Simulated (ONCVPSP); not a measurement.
# Pseudopotential generation for Fr: ONCV, PBE

Do these settings give a usable potential? It is generated, then checked for transferability, scattering, ghosts and hardness.

Program: ONCVPSP 4.0.1.1 (patched build). Reference atom: PBE, scalar-relativistic, spherical and spin-unpolarised. All values are calculated.

### Step 1. Settings

The settings as typed:

```
element                 : francium (Fr, Z = 87)
type                    : optimised norm-conserving Vanderbilt (ONCV)
frozen core             : [Xe] 4f14 5d10
valence charge          : 9
reference configuration : 6s2 6p6 7s1
partial waves           : 6s+7s: rc 2.85 bohr, ncon 4, nbas 9, qcut 5.3 1/bohr, 2 projectors; 6p: rc 2.80 bohr, ncon 4, nbas 8, qcut 6 1/bohr, 3 projectors, debl 2.8 Ha; d scattering state at 0.17 Ha: rc 2.90 bohr, ncon 4, nbas 8, qcut 3.7 1/bohr, 2 projectors, debl 2.8 Ha
local potential         : polynomial inside 2.30 bohr (lpopt 4, dvloc0 -1 Ha)
core correction         : polynomial model core, fcfact 0.7
```

An earlier all-electron run gives the scale for the radii.

All-electron outer shells of the reference configuration (PBE, scalar-relativistic, ld1.x):

| shell | level (eV) | outermost node (bohr) | outermost maximum (bohr) |
| --- | --- | --- | --- |
| 6s | -28.45 | 0.88 | 1.58 |
| 6p | -12.21 | 1.01 | 1.93 |
| 7s | -2.17 | 2.12 | 4.58 |
| 7p | -0.61 | 2.81 | 7.00 |
| 6d | -0.22 | 1.29 | 4.81 |

### Step 2. Generating the potential

Input file Fr.dat:

```
# ATOM AND REFERENCE CONFIGURATION
# atsym  z   nc   nv     iexc    psfile
  Fr 87.00   13    3        4      upf
#
#   n    l    f
    1    0    2.00
    2    0    2.00
    2    1    6.00
    3    0    2.00
    3    1    6.00
    3    2   10.00
    4    0    2.00
    4    1    6.00
    4    2   10.00
    4    3   14.00
    5    0    2.00
    5    1    6.00
    5    2   10.00
    6    0    2.00
    6    1    6.00
    7    0    1.00
#
# PSEUDOPOTENTIAL AND OPTIMIZATION
# lmax
    2
#
#   l,   rc,      ep,       ncon, nbas, qcut
    0    2.85    0.00    4    9    5.30
    1    2.80    0.00    4    8    6.00
    2    2.90    0.17    4    8    3.70
#
# LOCAL POTENTIAL
# lloc, lpopt,  rc(5),   dvloc0
    4    4    2.30   -1.00
#
# VANDERBILT-KLEINMAN-BYLANDER PROJECTORs
# l, nproj, debl
    0    2    1.10
    1    3    2.80
    2    2    2.80
#
# MODEL CORE CHARGE
# icmod, fcfact, rcfact
    1    0.70    0.00
#
# LOG DERIVATIVE ANALYSIS
# epsh1, epsh2, depsh
   -3.00    5.00    0.02
#
# OUTPUT GRID
# rlmax, drl
    6.00    0.01
#
# TEST CONFIGURATIONS
# ncnf
    4
# nvcnf
#   n    l    f
    3
    6    0    2.00
    6    1    6.00
    7    0    0.00
#
    3
    6    0    2.00
    6    1    6.00
    7    0    0.50
#
    4
    6    0    2.00
    6    1    6.00
    7    0    0.00
    7    1    1.00
#
    3
    6    0    2.00
    6    1    5.00
    7    0    1.00
#
```

Started as:

```
oncvpsp.x < Fr.dat > Fr.out
```

What the program wrote to Fr.out (without the consistency checks and plot data):

```text
ONCVPSP  (Optimized Norm-Conservinng Vanderbilt PSeudopotential)
scalar-relativistic version 4.0.1.1, modified

#   n    l    f        energy (Ha)
    1    0    2.00    -3.7271287E+03
    2    0    2.00    -6.8182246E+02
    2    1    6.00    -5.7606115E+02
    3    0    2.00    -1.6818515E+02
    3    1    6.00    -1.3839293E+02
    3    2   10.00    -1.1038571E+02
    4    0    2.00    -4.0691539E+01
    4    1    6.00    -3.0945180E+01
    4    2   10.00    -2.0409460E+01
    4    3   14.00    -8.9731875E+00
    5    0    2.00    -8.1504675E+00
    5    1    6.00    -5.2751474E+00
    5    2   10.00    -2.1175010E+00
    6    0    2.00    -1.0457281E+00
    6    1    6.00    -4.4863360E-01
    7    0    1.00    -7.9727382E-02

Reference configufation results
  iterations    25
  all-electron total energy (Ha)   -2.42585996D+04

Begin loop to  construct optimized pseudo wave functions
and semi-local pseudopoentials for all angular momenta

Calculating optimized projector #   1

 for l=   0

    Fraction of norm inside rc  0.954639
    Optimizing pswf for qcut=   5.30 a_B^-1,  ecut=  14.03 Ha
    Residual kinetic energy error=  8.82D-09 Ha

    Energy error per electron        Cutoff
         Ha          eV             Ha
         0.01000     0.27211        5.56
         0.00100     0.02721        7.77
         0.00010     0.00272        9.46
         0.00001     0.00027       10.80

Calculating optimized projector #   2

 for l=   0

    Fraction of norm inside rc  0.054194
    Optimizing pswf for qcut=   5.30 a_B^-1,  ecut=  14.03 Ha
    Residual kinetic energy error=  8.81D-09 Ha

    Energy error per electron        Cutoff
         Ha          eV             Ha
         0.01000     0.27211        3.30
         0.00100     0.02721        6.51
         0.00010     0.00272        8.67
         0.00001     0.00027       10.38

   Wellstate for l =  1  n =  9
     eigenvalue =   2.3514
     asymptotic potential =   2.8514
     half-point radius =  5.1386

   Wellstate for l =  1  n = 10
     eigenvalue =   5.1514
     asymptotic potential =   5.6514
     half-point radius =  4.4571

Calculating optimized projector #   1

 for l=   1

    Fraction of norm inside rc  0.785520
    Optimizing pswf for qcut=   6.00 a_B^-1,  ecut=  18.02 Ha
    Residual kinetic energy error=  6.69D-09 Ha

    Energy error per electron        Cutoff
         Ha          eV             Ha
         0.01000     0.27211        5.62
         0.00100     0.02721        8.79
         0.00010     0.00272       11.13
         0.00001     0.00027       12.99

Calculating optimized projector #   2

 for l=   1

    Fraction of norm inside rc  0.173125
    Optimizing pswf for qcut=   6.00 a_B^-1,  ecut=  18.02 Ha
    Residual kinetic energy error=  9.60D-08 Ha

    Energy error per electron        Cutoff
         Ha          eV             Ha
         0.01000     0.27211        8.47
         0.00100     0.02721       11.63
         0.00010     0.00272       13.65
         0.00001     0.00027       15.40

Calculating optimized projector #   3

 for l=   1

    Fraction of norm inside rc  0.139314
    Optimizing pswf for qcut=   6.00 a_B^-1,  ecut=  18.02 Ha
    Residual kinetic energy error=  6.80D-05 Ha

    Energy error per electron        Cutoff
         Ha          eV             Ha
         0.01000     0.27211       11.24
         0.00100     0.02721       14.34
         0.00010     0.00272       17.52
         0.00001     0.00027       29.14

   Wellstate for l =  2  n =  7
     eigenvalue =   0.1700
     asymptotic potential =   0.6700
     half-point radius = 12.5901

   Wellstate for l =  2  n =  9
     eigenvalue =   2.9700
     asymptotic potential =   3.4700
     half-point radius =  5.1182

Calculating optimized projector #   1

 for l=   2

    Fraction of norm inside rc  0.156005
    Optimizing pswf for qcut=   3.69 a_B^-1,  ecut=   6.82 Ha
    Residual kinetic energy error=  6.25D-06 Ha

    Energy error per electron        Cutoff
         Ha          eV             Ha
         0.01000     0.27211        1.72
         0.00100     0.02721        2.60
         0.00010     0.00272        3.72
         0.00001     0.00027        6.42

Calculating optimized projector #   2

 for l=   2

    Fraction of norm inside rc  0.182182
    Optimizing pswf for qcut=   3.69 a_B^-1,  ecut=   6.82 Ha
    Residual kinetic energy error=  3.62D-03 Ha

    Energy error per electron        Cutoff
         Ha          eV             Ha
         0.01000     0.27211        5.76
         0.00100     0.02721        7.84
         0.00010     0.00272       30.50
         0.00001     0.00027       36.59

Construct Vanderbilt / Kleinmman-Bylander projectors

B matrix Hermiticity error, ll=   0
   1   2    5.2706E-05

  Orthonormal projector coefficients  3.8554E+00  5.8982E-01

B matrix Hermiticity error, ll=   1
   1   2    1.8607E-04
   1   3   -3.4165E-04
   2   3    1.9297E-04

  Orthonormal projector coefficients  5.5260E+00  1.1908E+00  1.6285E-01

B matrix Hermiticity error, ll=   2
   1   2   -7.4018E-05

  Orthonormal projector coefficients  2.3821E+00  4.7189E-01

Model core correction analysis
  based on d2Exc/dn_idn_j

d2excae - all-electron derivatives

   -2.240136D-02   -1.672745D-02   -7.253601D-04
   -1.691841D-02   -1.707320D-02   -3.621765D-04
   -9.293128D-04   -7.729175D-04   -8.452996D-05

d2excps - pseudofunction derivatives with no core correction

   -3.534914D-02   -2.118447D-02   -1.681167D-03
   -2.138820D-02   -1.896400D-02   -6.762114D-04
   -1.897610D-03   -1.110986D-03   -1.550017D-04

rms 2nd derivative error    4.866362E-03

Polynomial model core charge

d2excps - pseudofunction derivatives with core correction

   -1.986806D-02   -1.614375D-02   -5.980457D-04
   -1.633462D-02   -1.700813D-02   -3.497054D-04
   -8.019615D-04   -7.604238D-04   -7.595322D-05

rms 2nd derivative error    8.904522E-04

Pseudoatom total energy  -19.494607

Diagnostic tests using Vanderbilt-Kleinman-Bylander pseudopotentials
  1 or more projectors used as specified by nproj input data

   l    rcore       rmatch      e in        delta e   norm test  slope test

   0   2.8630074   2.9499345  -1.0457281   0.0000004   1.0000986   1.0000944
   0   2.8630074   2.9499345  -0.0797274   0.0000004   1.0000151   1.0000125

   1   2.8120855   2.8974666  -0.4486336  -0.0000007   1.0000479   1.0000526
   1   2.8120855   2.8974666   2.3513664   0.0000192   1.0001727   1.0001727
   1   2.8120855   2.8974666   5.1513664   0.0001023   1.0002898   1.0002898

   2   2.9148514   3.0033526   0.1700000   0.0000013   1.0000383   1.0000383
   2   2.9148514   3.0033526   2.9700000   0.0000396   1.0001661   1.0001661

 Testing for bound ghosts
   n   l    E NL Schr. Eq   E Basis Diag.   E Cutoff

   1   0       -1.045728       -1.045728     42.83
   2   0       -0.079727       -0.059558     42.83

   2   1       -0.448634       -0.448611     50.04

   3   2       -0.008125        0.017367     40.46

 Testing for highly-localized positive-energy ghosts
       l    <radius>/rc     E Basis Diag.   E Cutoff

       0        0.800838        3.780823     42.83  WARNING - GHOST(+)

       1        0.883534        9.182561     50.04  WARNING - GHOST(+)

Test configuration 0

   n   l     f        eae           eps        diff
   1   0  2.0000-3727.12866020
   2   0  2.0000 -681.82246251
   2   1  6.0000 -576.06114820
   3   0  2.0000 -168.18515106
   3   1  6.0000 -138.39292918
   3   2 10.0000 -110.38571366
   4   0  2.0000  -40.69153879
   4   1  6.0000  -30.94518012
   4   2 10.0000  -20.40946043
   4   3 14.0000   -8.97318746
   5   0  2.0000   -8.15046751
   5   1  6.0000   -5.27514736
   5   2 10.0000   -2.11750101
   6   0  2.0000   -1.04572810   -1.04572773    3.69D-07
   6   1  6.0000   -0.44863360   -0.44863431   -7.13D-07
   7   0  1.0000   -0.07972738   -0.07972695    4.33D-07

    Total energies and differences
      AE_ref= -2.42585996D+04  AE_tst= -2.42585996D+04  dif=  0.00D+00
      PS_ref= -1.94946065D+01  PS_tst= -1.94946065D+01  dif= -3.20D-14
      PSP excitation error=  3.20D-14

Test configuration 1

   n   l     f        eae           eps        diff
   1   0  2.0000-3727.32409134
   2   0  2.0000 -682.01783622
   2   1  6.0000 -576.25650501
   3   0  2.0000 -168.38054762
   3   1  6.0000 -138.58832229
   3   2 10.0000 -110.58110836
   4   0  2.0000  -40.88690573
   4   1  6.0000  -31.14053488
   4   2 10.0000  -20.60480503
   4   3 14.0000   -9.16852902
   5   0  2.0000   -8.34564629
   5   1  6.0000   -5.47022407
   5   2 10.0000   -2.31235274
   6   0  2.0000   -1.23991364   -1.24023133   -3.18D-04
   6   1  6.0000   -0.63997185   -0.63997051    1.34D-06

    Total energies and differences
      AE_ref= -2.42585996D+04  AE_tst= -2.42584513D+04  dif=  1.48D-01
      PS_ref= -1.94946065D+01  PS_tst= -1.93462958D+01  dif=  1.48D-01
      PSP excitation error= -2.14D-05

Test configuration 2

   n   l     f        eae           eps        diff
   1   0  2.0000-3727.22023978
   2   0  2.0000 -681.91402233
   2   1  6.0000 -576.15270152
   3   0  2.0000 -168.27672063
   3   1  6.0000 -138.48449747
   3   2 10.0000 -110.47728251
   4   0  2.0000  -40.78309841
   4   1  6.0000  -31.03673531
   4   2 10.0000  -20.50101194
   4   3 14.0000   -9.06473795
   5   0  2.0000   -8.24195977
   5   1  6.0000   -5.36660207
   5   2 10.0000   -2.20887286
   6   0  2.0000   -1.13689705   -1.13701113   -1.14D-04
   6   1  6.0000   -0.53878084   -0.53877611    4.73D-06
   7   0  0.5000   -0.14720391   -0.14721221   -8.29D-06

    Total energies and differences
      AE_ref= -2.42585996D+04  AE_tst= -2.42585432D+04  dif=  5.64D-02
      PS_ref= -1.94946065D+01  PS_tst= -1.94382360D+01  dif=  5.64D-02
      PSP excitation error= -5.76D-06

Test configuration 3

   n   l     f        eae           eps        diff
   1   0  2.0000-3727.18342859
   2   0  2.0000 -681.87724762
   2   1  6.0000 -576.11591103
   3   0  2.0000 -168.24000207
   3   1  6.0000 -138.44777689
   3   2 10.0000 -110.44056201
   4   0  2.0000  -40.74639883
   4   1  6.0000  -31.00003314
   4   2 10.0000  -20.46430839
   4   3 14.0000   -9.02803675
   5   0  2.0000   -8.20525668
   5   1  6.0000   -5.32986885
   5   2 10.0000   -2.17209042
   6   0  2.0000   -1.10025490   -1.10050645   -2.52D-04
   6   1  6.0000   -0.50129179   -0.50127022    2.16D-05
   7   1  1.0000   -0.04676825   -0.04676907   -8.15D-07

    Total energies and differences
      AE_ref= -2.42585996D+04  AE_tst= -2.42585406D+04  dif=  5.90D-02
      PS_ref= -1.94946065D+01  PS_tst= -1.94355623D+01  dif=  5.90D-02
      PSP excitation error= -6.53D-07

Test configuration 4

   n   l     f        eae           eps        diff
   1   0  2.0000-3727.49041775
   2   0  2.0000 -682.18252197
   2   1  6.0000 -576.42135094
   3   0  2.0000 -168.54429080
   3   1  6.0000 -138.75207274
   3   2 10.0000 -110.74485812
   4   0  2.0000  -41.04993764
   4   1  6.0000  -31.30348737
   4   2 10.0000  -20.76766725
   4   3 14.0000   -9.33129964
   5   0  2.0000   -8.50651847
   5   1  6.0000   -5.63060995
   5   2 10.0000   -2.47087189
   6   0  2.0000   -1.37704503   -1.37834363   -1.30D-03
   6   1  5.0000   -0.75579849   -0.75641378   -6.15D-04
   7   0  1.0000   -0.27425535   -0.27425446    8.94D-07

    Total energies and differences
      AE_ref= -2.42585996D+04  AE_tst= -2.42580015D+04  dif=  5.98D-01
      PS_ref= -1.94946065D+01  PS_tst= -1.88958013D+01  dif=  5.99D-01
      PSP excitation error= -6.51D-04
```

Run time: 4.6 s. Hardware: 1 thread of Intel Xeon 6975P-C, shared host.

All-electron and pseudo partial waves u(r) = r·R(r), from the program's wave files:

| r (bohr) | 6s AE | 6s PS |
| --- | --- | --- |
| 0.145 | -0.1688 | 0.0485 |
| 0.290 | 0.3169 | 0.1060 |
| 0.435 | -0.1582 | 0.1791 |
| 0.580 | -0.4784 | 0.2703 |
| 0.725 | -0.3622 | 0.3767 |
| 0.870 | -0.0263 | 0.4911 |
| 1.015 | 0.3294 | 0.6034 |
| 1.160 | 0.6088 | 0.7025 |
| 1.305 | 0.7884 | 0.7789 |
| 1.450 | 0.8786 | 0.8261 |
| 1.595 | 0.9003 | 0.8416 |
| 1.740 | 0.8746 | 0.8270 |
| 1.885 | 0.8189 | 0.7870 |
| 2.030 | 0.7466 | 0.7284 |
| 2.175 | 0.6671 | 0.6583 |
| 2.320 | 0.5870 | 0.5835 |
| 2.465 | 0.5102 | 0.5091 |
| 2.610 | 0.4391 | 0.4389 |
| 2.755 | 0.3750 | 0.3749 |
| 2.900 | 0.3181 | 0.3181 |
| 3.045 | 0.2685 | 0.2685 |
| 3.190 | 0.2256 | 0.2256 |
| 3.335 | 0.1888 | 0.1888 |
| 3.480 | 0.1576 | 0.1576 |
| 3.625 | 0.1312 | 0.1311 |
| 3.770 | 0.1089 | 0.1089 |

Densities times 4π (e/bohr³); a dash where the program caps the true core:

| r (bohr) | pseudo valence | true core | model core |
| --- | --- | --- | --- |
| 0.145 | 0.2344 | – | 34.23 |
| 0.435 | 0.4122 | – | 32.22 |
| 0.725 | 0.816 | – | 24.73 |
| 1.015 | 1.354 | 20.14 | 13.74 |
| 1.305 | 1.725 | 5.25 | 5.001 |
| 1.595 | 1.692 | 1.272 | 1.272 |
| 1.885 | 1.329 | 0.3078 | 0.3078 |
| 2.175 | 0.8854 | 0.07553 | 0.07553 |
| 2.465 | 0.5329 | 0.01879 | 0.01879 |
| 2.755 | 0.3064 | 0.004739 | 0.004739 |
| 3.045 | 0.175 | 0.001208 | 0.001208 |
| 3.335 | 0.1018 | 0.0003113 | 0.0003113 |
| 3.625 | 0.06144 | 8.102e-05 | 8.102e-05 |

### Step 3. The configuration tests of the same run

Excitation and ionisation energies from 6s2 6p6 7s1, with the error of the potential.

```csv
valence configuration,charge,ΔE all-electron (eV),error AE − PS (meV)
6s2 6p6 7s0,+1,4.035,-0.6
6s2 6p6 7s0.5,+0.5,1.534,-0.2
6s2 6p6 7s0 7p1,0,1.607,0.0
6s2 6p5 7s1,+1,16.277,-18
```

### Step 4. Logarithmic derivatives

Taken from the files of the generation run. The phase is arctan(r·R′/R) of the radial function R, unwrapped, with energies in Ha. A pole is an energy at which the radial function vanishes at the test radius. The pseudo phase is shifted by a multiple of π to meet the all-electron one at the reference energy. Levels narrower than the energy grid can be missing from the poles. The last column is the largest difference on the grid between −0.5 and +0.5 Ha.

```tsv
channel	radius (bohr)	reference (Ha)	poles AE	poles PS	window around the reference with phases within 0.05 rad (Ha)	largest difference near zero (rad)
s	2.90	-0.08	-0.91, 2.26	-0.91, 2.21, 3.82	below 3.0	0.001
p	2.85	-0.45	-0.05, 3.42	-0.05, 3.42	the whole range	0.000
d	2.95	0.17	-2.10, 1.00, 4.45	0.99, 4.27	-2.1 to 2.3	0.005
```

Phases (rad) along the scan:

| E (Ha) | d AE | d PS | s AE | s PS |
| --- | --- | --- | --- | --- |
| -2.98 | 1.404 | -1.736 | 1.382 | 1.382 |
| -2.54 | 1.385 | -1.754 | 1.354 | 1.354 |
| -2.10 | -1.704 | -1.777 | 1.308 | 1.308 |
| -1.66 | -1.807 | -1.812 | 1.202 | 1.202 |
| -1.22 | -1.865 | -1.869 | 0.009 | 0.009 |
| -0.78 | -1.982 | -1.986 | -1.671 | -1.671 |
| -0.34 | -2.367 | -2.372 | -1.884 | -1.884 |
| 0.10 | -3.951 | -3.951 | -2.292 | -2.292 |
| 0.54 | -4.539 | -4.540 | -3.770 | -3.771 |
| 0.98 | -4.708 | -4.710 | -4.408 | -4.409 |
| 1.42 | -4.825 | -4.830 | -4.578 | -4.580 |
| 1.86 | -5.009 | -5.020 | -4.660 | -4.664 |
| 2.30 | -5.952 | -6.003 | -4.717 | -4.724 |
| 2.74 | -7.460 | -7.462 | -4.768 | -4.788 |
| 3.18 | -7.687 | -7.687 | -4.830 | -4.936 |
| 3.62 | -7.771 | -7.774 | -4.941 | -7.699 |
| 4.06 | -7.820 | -7.829 | -5.334 | -7.952 |
| 4.50 | -7.858 | -7.883 | -7.168 | -8.257 |
| 4.94 | -7.895 | -7.984 | -7.611 | -10.326 |

### Step 5. Plane-wave cutoff and ghosts

Read off the output, the cutoffs (Ha) at which the residual kinetic energy of the hardest occupied pseudo-wave falls to 1 and 0.1 mHa per electron: 8.8 Ha and 11 Ha.

The program's own ghost test: no bound ghost flagged; GHOST(+) flagged for s at 102.9 eV, p at 249.9 eV.

Cutoff (Ha) at which the first wave of each channel reaches a given error (Ha per electron):

| error | s | p | d |
| --- | --- | --- | --- |
| 1.0e-02 | 5.6 | 5.6 | 1.7 |
| 3.2e-03 | 6.7 | 7.4 | 2.2 |
| 1.0e-03 | 7.8 | 8.8 | 2.6 |
| 3.2e-04 | 8.7 | 10.1 | 3.0 |
| 1.0e-04 | 9.5 | 11.1 | 3.7 |
| 3.2e-05 | 10.2 | 12.2 | 4.6 |
| 1.0e-05 | 10.8 | 13.0 | 6.4 |

### Step 6. Outcome

```
                                                quantity                     value
  cutoffs for 1 and 0.1 mHa per electron, occupied waves          8.8 Ha and 11 Ha
                                            bound ghosts                none found
                                          GHOST(+) flags  s at 103 eV, p at 250 eV
                            largest test error (AE − PS)  -18 meV, for 6s2 6p5 7s1
largest phase difference near zero energy, channels read                 0.005 rad
 rms error of d²Exc/dn², without and with the model core         4.87 and 0.89 mHa
```

In words: By total energies transferability is good: the largest error is 18 meV on 16.3 eV, for 6s2 6p5 7s1. By its cutoff, 8.8 Ha for the looser tolerance, it is soft on the atom at that tolerance. The program's ghost test flags no bound state. Near zero energy the phases of the channels with partial waves agree within 0.005 rad. The program also flags highly localised states, GHOST(+) (s, p). These are tests on the free atom; a crystal test is still owed.
